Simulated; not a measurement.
Crystal: RaF2.

```
Ra F
1.0
     0.00000    3.18400    3.18400
     3.18400    0.00000    3.18400
     3.18400    3.18400    0.00000
Ra F
1 2
Cartesian
  0.0000 0.0000 0.0000
  4.7760 4.7760 4.7760
  1.5920 1.5920 1.5920
```

Base run:

* Program: an electronic-structure code
* Functional: PBEsol
* Potentials or basis: all-electron LAPW, scalar-relativistic
* Cutoff: 196 eV (chosen from the basis error)
* Basis error allowed: 0.002 eV/atom
* k mesh: 7 × 7 × 7
* Occupations: gaussian, width 0.02 eV
* Spin: no spin polarisation

Its results: band gap on the k mesh 5.96 eV, indirect (least direct gap 6.11 eV); pressure -1.0 GPa.

Task: The run is repeated on the same cell with these changes: functional from PBEsol to PBE; occupations from gaussian, width 0.02 eV to gaussian, width 0.1 eV. What comes out?

Result: Band gap on the k mesh 6.09 eV, indirect (least direct gap 6.24 eV); pressure 1.8 GPa.

Caveats: spin-orbit coupling is left out, which moves the levels of the heavy elements; an odd mesh through Γ misses points on the zone boundary, where band edges often lie.

Wall times with 3 atoms in the input: PBE single point, 2.9 s; PBEsol single point, 3.1 s. They ran on 2 threads of Intel Xeon 6975P-C (Granite Rapids). The times give a sense of scale, and aren't a controlled comparison. The hosts were shared, and the program was a development build.
